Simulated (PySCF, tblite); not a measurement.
# C₃H₉SeSi₂ radical: geometry, infrared bands and EPR parameters

What infrared bands and EPR parameters should C₃H₉SeSi₂ radical (`C=C[CH][Si@H]([SiH3])[SeH]`) show?

Programs: tblite 0.8.0 and PySCF 2.14.0, with density-fitted response routines of our own. Each step states its level of theory. These are calculated values for one molecule in the gas phase, unless marked as measured. Atoms count from 0, in the outputs and in this text.

### Step 1. The starting structure

15 atoms, charge 0, multiplicity 2; geometry from: force field or distance geometry start.

Bonds of the start (Å): C0–C1 1.35, C1–C2 1.49, C2–Si3 1.85, Si3–Si4 2.25, Si3–Se5 2.24, C0–H6 1.08, C0–H7 1.09, C1–H8 1.08, C2–H9 1.10, Si3–H10 1.49, Si4–H11 1.46, Si4–H12 1.47, Si4–H13 1.48, Se5–H14 1.53.

### Step 2. Relaxing the molecule with GFN2-xTB

The job: settings as JSON, then the geometry in Å.

```
{"job": {"kind": "relax", "xc": "GFN2-xTB", "basis": "xTB"}, "charge": 0, "multiplicity": 2}
C      2.551800    -0.850900     0.671500
C      1.563000    -0.112800     0.127200
C      0.501000     0.362900     1.055400
Si    -1.119200     0.725900     0.233400
Si    -2.091400    -1.118700    -0.614400
Se    -1.063600     2.393000    -1.268600
H      3.374000    -1.246500     0.095500
H      2.507400    -1.045200     1.744100
H      1.548800     0.122300    -0.925800
H      0.901300     1.218800     1.624400
H     -2.046400     1.132700     1.331400
H     -1.114900    -1.991200    -1.268900
H     -2.838200    -1.783200     0.456800
H     -3.033700    -0.643700    -1.646300
H      0.355900     2.844700    -1.637600
```

On the command line:

```console
$ OMP_NUM_THREADS=1 python probes_run.py task.json out
```

The driver reads the jobs from task.json and runs them one after another.

**Question.** This job is followed by: GFN2-xTB harmonic vibrations, gas phase; UKS B3LYP, def2-TZVP-core on Se, pcH-1 on C H Si, non-relativistic, mean-field spin-orbit, GIAO. What will the session give for the following? strongest single infrared mode (GFN2-xTB); zero-point energy (GFN2-xTB); g(iso) (B3LYP); ⟨S²⟩; largest a(iso) (averaged by class); potential on the surface of density 0.002 e/bohr³, 1st and 99th percentile.

As calculated:

| quantity | value |
| --- | --- |
| strongest single infrared mode (GFN2-xTB) | 757 cm⁻¹, 603 km/mol |
| zero-point energy (GFN2-xTB) | 59.8 kcal/mol |
| g(iso) (B3LYP) | 2.00257 |
| ⟨S²⟩ | 0.774 (exact 0.75) |
| largest a(iso) (averaged by class) | 13C on C2, 57.8 MHz |
| potential on the surface of density 0.002 e/bohr³, 1st and 99th percentile | -0.75 V and 1.15 V |

What this shows: The optimisation took 145 steps and gained 1.323 eV; among the close pairs (by a distance rule), Se5–H14 changed most, from 1.535 to 1.429 Å. No mode is imaginary among the 39: a minimum at this level. The strongest single mode, at 757 cm⁻¹, has its largest shares on H11, H13 and H12 (the list is cut at 3 atoms). GFN2-xTB is a fitted tight-binding method: band positions and strengths are rough. Its intensities can rank the bands wrongly. The largest spin populations lie on C2 (0.66 e), C0 (0.63 e). The isotropic g lies 0.2 ppt above the free-electron value. The hyperfine terms hold no scalar relativity, which the heavier nuclei need. These values are for one conformer; the search (at its own cheap level) found 2 more, at 0.20, 0.33 kcal/mol, and measured spectra average over such forms.

Wall times with 15 atoms in the input: PySCF, 4.4 min, on one thread of Arm Neoverse V1. The times give a sense of scale. The hosts were shared with other jobs, which can slow a run.
